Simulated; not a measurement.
# Ba2ReF6 (element-swapped structure): how the settings move a single-point run, part 2 of 2

Question: which choices in the input matter for Ba2ReF6 (element-swapped structure)?

unnamed code; reference level DFT r2SCAN, plane waves, PAW, scalar-relativistic, no spin polarisation. The steps go on from the part before.

### 6 Variant: pseudopotentials.source jth

Input file input.yaml:

```yaml
crystal:
  lattice:
    - [2.884062, 4.99534, 0.0]
    - [-2.884062, 4.99534, 0.0]
    - [0.0, 0.0, 4.494668]
  atoms:
    - { symbol: Re, position: [0.0, 0.0, 0.0] }
    - { symbol: F, position: [0.3254, 0.8373, 0.2299] }
    - { symbol: F, position: [0.8373, 0.3254, 0.2299] }
    - { symbol: F, position: [0.8373, 0.8373, 0.2299] }
    - { symbol: F, position: [0.1627, 0.1627, 0.7701] }
    - { symbol: F, position: [0.1627, 0.6746, 0.7701] }
    - { symbol: F, position: [0.6746, 0.1627, 0.7701] }
    - { symbol: Ba, position: [0.3333, 0.3334, 0.2955] }
    - { symbol: Ba, position: [0.6667, 0.6666, 0.7045] }
  symmetry: { tolerance: 0.0003 }
kpoints:
  mp_grid: { grid: [4, 4, 4], shift: [0, 0, 0] }
magnetization:
  spin_polarized: false
scf:
  occupations: { method: fermi_dirac }
hamiltonian:
  pseudopotentials: { kind: paw, source: jth }
  xc: r2scan
basis:
  ecutwfc: 500
output:
  forces: true
  stress: true
  eigenvalues: true
```

Launch:

```
$ dft run input.yaml --threads 1 --pin off --max-ram 2560MiB --backend cpu --events-out ev --progress --plain --runs-dir out
```

The program printed:

```text
Warning: the atoms were moved onto the symmetric positions of the space group found under crystal.symmetry.tolerance 3.0e-4 (fractional; no operation is sought that the atoms, as they stand in a round, miss by more than twice it, and no atom is moved by as much as it), and the run uses the moved positions. Before a round's move an operation carried an atom to 5.77e-4 Å from where it should land, the largest such distance. Atom 7 (counting from 0) moved farthest, by 3.33e-4 Å; the longest move in fractions of the cell, of whichever atom, is 0.24 of the tolerance, in 1 round. To run the atoms as typed, lower crystal.symmetry.tolerance until the operations that they miss are no longer found, or set crystal.symmetry.detect: false (a key that needs symmetry detection or time reversal refuses this as the deck is read). The positions used, in the order of the run's atom list: position: [0.0, 0.0, 0.0]; position: [0.3254, 0.8373, 0.2299]; position: [0.8373, 0.3254, 0.2299]; position: [0.8373, 0.8373, 0.2299]; position: [0.1627, 0.1627, 0.7701]; position: [0.1627, 0.6746, 0.7701]; position: [0.6746, 0.1627, 0.7701]; position: [0.3333333333333333, 0.3333333333333333, 0.2955]; position: [0.6666666666666667, 0.6666666666666667, 0.7045]; The lattice was moved too: crystal.lattice keeps the space group found at crystal.symmetry.tolerance 3.0e-4 only nearly: the operation that it misses by the most changes a squared length by the fraction 6.64e-7. The run uses the lattice that is a stretch of the typed one, with no rotation, onto the one that keeps every operation to a double's rounding (on a very oblique basis the stretch itself rounds by more); the deck's lattice vector that moved farthest moved by 1.11e-6 Å. To run the lattice as typed, set crystal.symmetry.tolerance under 6.64e-7, the least fraction by which an operation that the lattice misses changes a squared length (the same key also sets how far an atom may lie from its image, so lowering it can lose operations that the atoms keep only within it), or set crystal.symmetry.detect: false, as for the atoms. crystal.lattice made exact, in Å and degrees: [[2.8840614468469057, 4.9953409580894474, 0.0], [-2.8840614468469057, 4.9953409580894474, 0.0], [0.0, 0.0, 4.494668]]. Pasted over the deck's crystal.lattice, beside positions in fractional coordinates, it runs the same cell (given as lengths and angles, that cell in the form's own orientation, a rigid turn of the misfit's size from the one run here, for which a checkpoint.post_process_only pass over this run's state can be refused: where this run relaxes nothing, give such a pass this deck's own crystal.lattice, as typed; behind a relaxation, as crystal.lattice, the state's own cell, identity.cell in its checkpoint.json), and a matrix so pasted ends this notice, except on a very skew basis of the lattice, where the rounding of the pasted numbers themselves can read as a misfit: the cell is then moved again, and that move is told again. The lattice as run is in this notice's lattice.as_run_ang field (Run.prep()["deck_notices"] in Python, the deck_notice line of an events file, deck_notices of dft run --dry-run=json, or deck_notices in record.json in the deck's checkpoint.write directory).
Warning: basis.ecutwfc = 500 eV is below the records' recommended 1500 eV, and the density's cutoff is lower with it unless basis.ecutrho_ratio is high enough to keep the records' density cutoff: compare with a run at a higher cutoff
Warning: <dir> the checks of this Re dataset prove no rule for summing its radial tables, as where they were carried onto another mesh than they were made on, and Gregory's rule is taken, under which a leading mesh point left out moves its sums only by what lay on the interval it spanned. That does not make them correct, and they differ from Quantum ESPRESSO's on this file; a re-export a fraction of a mesh step off can move them. hamiltonian.pseudopotentials.radial_quadrature: simpson_from_first_knot sums it by `pw.x`'s rule; on a PAW file no value gives `pw.x`'s numbers. What more to know: hamiltonian.pseudopotentials.radial_quadrature, in the input reference
Warning: <dir> the checks of this F dataset prove no rule for summing its radial tables, as where they were carried onto another mesh than they were made on, and Gregory's rule is taken, under which a leading mesh point left out moves its sums only by what lay on the interval it spanned. That does not make them correct, and they differ from Quantum ESPRESSO's on this file; a re-export a fraction of a mesh step off can move them. hamiltonian.pseudopotentials.radial_quadrature: simpson_from_first_knot sums it by `pw.x`'s rule; on a PAW file no value gives `pw.x`'s numbers. What more to know: hamiltonian.pseudopotentials.radial_quadrature, in the input reference
Warning: <dir> the checks of this Ba dataset prove no rule for summing its radial tables, as where they were carried onto another mesh than they were made on, and Gregory's rule is taken, under which a leading mesh point left out moves its sums only by what lay on the interval it spanned. That does not make them correct, and they differ from Quantum ESPRESSO's on this file; a re-export a fraction of a mesh step off can move them. hamiltonian.pseudopotentials.radial_quadrature: simpson_from_first_knot sums it by `pw.x`'s rule; on a PAW file no value gives `pw.x`'s numbers. What more to know: hamiltonian.pseudopotentials.radial_quadrature, in the input reference
Warning: RAYON_NUM_THREADS=1 ignored (pool sized by the plan → 1); use --threads N
Engine: dft, x86_64-unknown-linux-gnu
Pseudopotentials: kind: paw
Pseudopotential: Re, paw, valence charge 15, recommended cutoff 1290 eV (normal), Re.paw
Pseudopotential: F, paw, valence charge 7, recommended cutoff 1500 eV (normal), F.paw
Pseudopotential: Ba, paw, valence charge 10, recommended cutoff 660 eV (normal), Ba.paw
Functional definition: r2SCAN
  parameter k0 = 0.174
  parameter k1 = 0.065
  parameter a1 = 4.9479
  exchange = r2scan_x(k0 = k0, k1 = k1, a1 = a1)
  correlation = r2scan_c
Crystal: 9 atoms, lattice volume = 129.508 Å³
Basis set: ecut = 500 eV, 3317 PW (Γ), exchange–correlation on 180×180×144 points (64 copies of the dense FFT grid, shifted against one another)
Bands: 48, of which v1, the nominal top of the filled ones, is band 39 counted from 1 (38 counted from 0)
Symmetry: 12 space group operations
Space group: P-3m1 (ITA 164), of the structure as read, at distance tolerance 1.5e-3 Å
k-points: 13 of 64
Non-local potential: Re, projectors of the file, l = 0: 2, l = 1: 2, l = 2: 2
Non-local potential: F, projectors of the file, l = 0: 2, l = 1: 2
Non-local potential: Ba, projectors of the file, l = 0: 2, l = 1: 2, l = 2: 2
PAW form: soft (Blöchl's): semilocal exchange-correlation on the pseudo side does not see the compensation charge
PAW frozen core: Re, regenerated for the run's functional (the file was generated under x = pbe(κ = 0.804, μ = 0.2195149727645171), c = pbe(β = 0.06672455060314922))
PAW frozen core: F, regenerated for the run's functional (the file was generated under x = pbe(κ = 0.804, μ = 0.2195149727645171), c = pbe(β = 0.06672455060314922))
PAW frozen core: Ba, regenerated for the run's functional (the file was generated under x = pbe(κ = 0.804, μ = 0.2195149727645171), c = pbe(β = 0.06672455060314922))
PAW one-centre angular grid: Re, 590 points (default); XC on 160 Gauss nodes
PAW one-centre angular grid: F, 302 points (default); XC on 160 Gauss nodes
PAW one-centre angular grid: Ba, 590 points (default); XC on 160 Gauss nodes
Initial density: superposition of atomic densities (chi_scale 0.1, normalization cell, long waves kept (reshape's long-wave potential 0.02 eV rms))
Initial wavefunctions: pseudopotential atomic-orbital guess
Functional: x = r2scan, c = r2scan; τ floored in thin density (d = 2e-4 eV/Å³)
SCF iter   1: F=—  HF=-27610.283867 eV  |F-HF|=—  |Δ(HF+E_count)|=         —  Δρ=1.68e-1  dr2=3.32e1  dr2_τ=1.18e0  ethr=3.10e-3  ⟨swp⟩=5.8  Hψ=2842  notcnv=0
preconditioner: auto → Kerker (q_TF=auto, 2.502 Å⁻¹)  [metal: Δε(μ)=0.071 eV  Ē_g=14.135 eV  σ=0.100 eV  W_gap=0.18  n_scr=26 (ndim 8)  ℏωp=26.3 eV  f_vac=0.001  D(μ)=6.21/eV (n_scr^D=58)]
SCF iter   2: F=—  HF=-27602.771996 eV  |F-HF|=—  |Δ(HF+E_count)|=    7.51e0  Δρ=5.06e-2  dr2=2.86e0  dr2_τ=1.31e0  ethr=3.10e-3  ⟨swp⟩=3.2  Hψ=1447  notcnv=0  defer=27
SCF iter   3: F=—  HF=-27602.382931 eV  |F-HF|=—  |Δ(HF+E_count)|=   3.89e-1  Δρ=2.49e-2  dr2=1.14e0  dr2_τ=4.63e-2  ethr=3.10e-3  ⟨swp⟩=3.4  Hψ=948  notcnv=0
SCF iter   4: F=—  HF=-27602.301431 eV  |F-HF|=—  |Δ(HF+E_count)|=   8.15e-2  Δρ=1.26e-2  dr2=3.90e-1  dr2_τ=1.81e-2  ethr=1.48e-3  ⟨swp⟩=3.0  Hψ=985  notcnv=0
SCF iter   5: F=—  HF=-27602.220118 eV  |F-HF|=—  |Δ(HF+E_count)|=   8.13e-2  Δρ=6.96e-3  dr2=8.71e-2  dr2_τ=4.78e-3  ethr=5.07e-4  ⟨swp⟩=3.3  Hψ=1199  notcnv=0
SCF iter   6: F=—  HF=-27602.209341 eV  |F-HF|=—  |Δ(HF+E_count)|=   1.08e-2  Δρ=1.70e-3  dr2=6.98e-3  dr2_τ=3.19e-4  ethr=1.13e-4  ⟨swp⟩=2.5  Hψ=1315  notcnv=0
SCF iter   7: F=—  HF=-27602.209080 eV  |F-HF|=—  |Δ(HF+E_count)|=   2.60e-4  Δρ=6.43e-4  dr2=1.10e-3  dr2_τ=2.27e-5  ethr=9.07e-6  ⟨swp⟩=2.6  Hψ=996  notcnv=0
SCF iter   8: F=—  HF=-27602.208987 eV  |F-HF|=—  |Δ(HF+E_count)|=   9.31e-5  Δρ=1.56e-4  dr2=5.24e-5  dr2_τ=2.30e-6  ethr=1.43e-6  ⟨swp⟩=2.8  Hψ=1081  notcnv=0
SCF iter   9: F=—  HF=-27602.208924 eV  |F-HF|=—  |Δ(HF+E_count)|=   6.30e-5  Δρ=6.49e-5  dr2=5.58e-6  dr2_τ=3.09e-7  ethr=6.81e-8  ⟨swp⟩=2.0  Hψ=1096  notcnv=0
SCF iter  10: F=—  HF=-27602.208924 eV  |F-HF|=—  |Δ(HF+E_count)|=   2.47e-8  Δρ=2.10e-5  dr2=7.93e-7  dr2_τ=4.47e-8  ethr=7.25e-9  ⟨swp⟩=2.0  Hψ=1094  notcnv=0
SCF iter  11: F=-27602.208924 eV  HF=-27602.208924 eV  |F-HF|=2.47e-8  |Δ(HF+E_count)|=   6.88e-8  Δρ=8.85e-6  dr2=9.58e-8  dr2_τ=6.57e-9  ethr=1.30e-10  ⟨swp⟩=5.3  Hψ=3062  notcnv=0
SCF 1 converged in 11 iterations: F = -27602.208924 eV  dr2 = 9.58e-8
SCF converged after 11 iterations
Free energy (F): -27602.208924 eV
Harris-Foulkes:  -27602.208924 eV  (|F-HF|=2.47e-8)
Internal energy: -27602.004871 eV  (E = F + TS)
E sigma→0 (E₀):  -27602.106897 eV
Entropy (-TS):   -0.204053 eV (-22.673 meV/atom)
Fermi energy:    13.574858 eV
--- Per-component energies (eV) ---
  E_band       = -376.969455
  E_kinetic    = 2589.218898
  E_local      = -5731.109711  (includes V_loc(G=0)·N_el)
  E_nonlocal   = 167.451688
  E_hartree    = 2264.299254
  E_xc         = -1376.172720
  E_vxc        = -1636.204197  (∫ρ·V_xc dr)
  E_paw        = -20167.174113  (= ΣΔE_a)
  E_vpaw       = -392.538542  (= ΣTr[D̂ρ^β])
  E_aug_tail   = 0.008213  (compensation charges beyond the density's cutoff)
  E_vtau       = 97.604938  (kinetic-family band-sum trace: ∫τ·v_τ [+ j·A + Jᵃ·Aᵃ] dr)
  E_ewald      = -5347.993403
  E_core_change = -0.532976  (= ΣΔE_core)
  E_smearing   = -0.204053  (= −TS)
  E_closure    = -0.000000  (closes the sum)
  Σ components = -27602.208924   (vs F -27602.208924, Δ=0.00e0)
--- Forces (eV/Å), atoms counted from 1 ---
  atom   1  Re     0.00000000    -0.00000000     0.00000000
  atom   2  F      3.19443238     1.84430640     2.03814395
  atom   3  F     -3.19443238     1.84430640     2.03814395
  atom   4  F      0.00000000    -3.68861279     2.03814395
  atom   5  F     -0.00000000     3.68861279    -2.03814395
  atom   6  F      3.19443238    -1.84430640    -2.03814395
  atom   7  F     -3.19443238    -1.84430640    -2.03814395
  atom   8  Ba    -0.00000000     0.00000000    -0.53531518
  atom   9  Ba     0.00000000     0.00000000     0.53531518
  max |Σ_I F_I| component: 4.44e-16 eV/Å
--- Stress (GPa, compression-positive) ---
       19.708022      -0.000000       0.000000
        0.000000      19.708022       0.000000
        0.000000       0.000000      15.383548
  P = ⅓ Tr σ = 18.2665 GPa (182.665 kbar)
--- Band table (eV; the first three rows and the last of 13) ---
  k-point 0: bands = ["-68.5540", "-30.2032", "-30.2032", "-30.1364", "-17.9763", "-17.5648", "-15.3307", "-15.1575", "-15.1575", "-14.8855", "-14.8855", "-14.8115", "-3.0182", "-3.0182", "-2.8249", "-2.2857", "-2.2857", "-2.2716", "2.6978", "3.2019", "3.2019", "3.4778", "3.9286", "3.9529", "3.9529", "4.0532", "4.0532", "4.6876", "4.6944", "4.6944", "5.4126", "5.4126", "5.4566", "5.4566", "5.5666", "5.6605", "12.8819", "12.8819", "13.2314", "14.6024", "15.2558", "15.3119", "15.3119", "16.0206", "16.0206", "16.0611", "16.0611", "16.7680"]
  k-point 1: bands = ["-68.5540", "-30.2028", "-30.2028", "-30.1374", "-17.8866", "-17.5751", "-15.4126", "-15.1934", "-15.1934", "-14.8516", "-14.8426", "-14.8426", "-2.9765", "-2.9765", "-2.7210", "-2.4361", "-2.4361", "-2.3960", "2.8659", "3.1746", "3.1746", "3.4112", "3.7328", "3.7328", "4.3029", "4.3029", "4.3853", "4.7824", "4.9382", "4.9382", "5.1232", "5.3315", "5.3315", "5.4587", "5.5516", "5.5516", "13.0362", "13.0362", "13.3784", "14.5126", "14.5126", "15.3260", "15.4306", "15.4306", "15.5799", "17.1425", "17.1425", "17.2260"]
  k-point 2: bands = ["-68.5541", "-30.2027", "-30.2027", "-30.1394", "-17.7594", "-17.6191", "-15.5012", "-15.2224", "-15.2224", "-14.8886", "-14.8071", "-14.8071", "-2.8914", "-2.8914", "-2.6262", "-2.6262", "-2.5996", "-2.5311", "2.9280", "3.1238", "3.1238", "3.6591", "3.6591", "3.9913", "4.1521", "4.4572", "4.4572", "4.7510", "4.9225", "5.2419", "5.2419", "5.2786", "5.2786", "5.3036", "5.5159", "5.5159", "13.2687", "13.2687", "13.5254", "14.2668", "14.2668", "14.6567", "14.6567", "15.8666", "16.1613", "17.9286", "17.9286", "18.1773"]
  k-point 12: bands = ["-68.5540", "-30.2028", "-30.2026", "-30.1391", "-17.6878", "-17.6355", "-15.4344", "-15.2880", "-15.2461", "-14.8957", "-14.8872", "-14.8237", "-2.7931", "-2.7919", "-2.7465", "-2.4094", "-2.3466", "-2.2962", "2.9346", "3.0477", "3.1379", "3.3744", "3.5758", "3.8976", "4.1438", "4.2572", "4.3171", "4.5643", "4.8390", "4.8987", "4.9729", "5.1108", "5.1805", "5.2935", "5.4500", "5.5316", "13.2680", "13.3192", "13.6697", "15.1220", "15.3713", "15.5728", "15.7612", "16.1425", "16.6101", "17.0039", "17.3435", "17.5652"]
```

It took 14 s on 1 thread, shared host; peak memory 0.83 GiB.

After a change of potentials the difference of the totals has no physical meaning; the pressure goes from 17.3 to 18.3 GPa. The cutoff is far under what these potentials recommend, so these values carry a basis error that can be large.

### 7 Comparison

This closing draws on all 2 parts.

```tsv
run	ending	energy change	pressure (GPa)	gap (eV)	force (eV/Å)	cycles	time
reference	converged	0	17.3	0.00	4.22	9	20 s
1: accuracy low	converged	0.0 meV/atom	17.3	0.00	4.22	9	17 s
2: hubbard.sites [{species: Re, l: d, u_eff: 6.0}], hubbard.double_counting fll, ecutrho_ratio 12	converged	+455.9 meV/atom (U changed: no physical gain or loss)	20.4	0.00	5.12	11	41 s
3: occupations.width 0.001, chi_scale 0.0, xc pbe	converged	not comparable	19.8	0.00	4.12	10	8.3 s
4: pseudopotentials.source jth	converged	not comparable	18.3	0.00	4.21	11	14 s
```

Times don't compare one to one where runs were asked for different outputs or read a saved state (see the inputs); cycles may leave out searches for a lower state.

Residual by cycle in the longest SCF loop of each run; runs are numbered as in the table. The quantity is the density residual dr2, in eV.

```tsv
cycle	reference	run 1	run 2	run 3	run 4
1	0.52	0.52	33.8	10.3	33.2
2	0.124	0.124	3.11	0.679	2.86
3	0.0121	0.0121	1.26	0.225	1.14
4	0.0019	0.0019	0.148	0.0487	0.39
5	1.5e-4	1.5e-4	0.0265	0.00257	0.0871
6	2.1e-5	2.1e-5	0.00206	5.4e-4	0.00698
7	4.5e-6	4.5e-6	2.2e-4	3.4e-5	0.0011
8	8.0e-7	8.0e-7	1.8e-5	4.2e-6	5.2e-5
9	5.6e-8	5.6e-8	1.7e-6	2.9e-7	5.6e-6
10	-	-	3.6e-7	5.2e-9	7.9e-7
11	-	-	6.6e-8	-	9.6e-8
```

«accuracy low» leaves the energy as it was. Run 4 ran under the cutoff that the potentials recommend, as the log warns, so basis error is mixed into its values, and swamps them where the cutoff is far short. A changed U is a change of model: its shifts are not errors of convergence. The structure is not at rest: the sound run finds 17 GPa, so these are no properties of the relaxed crystal. The reference has no spin polarisation; with Re present, a magnetic state may lie lower.

The reference is no final answer either: its mesh is coarse for a cell with so small a gap or none; the structure is made up and not relaxed.
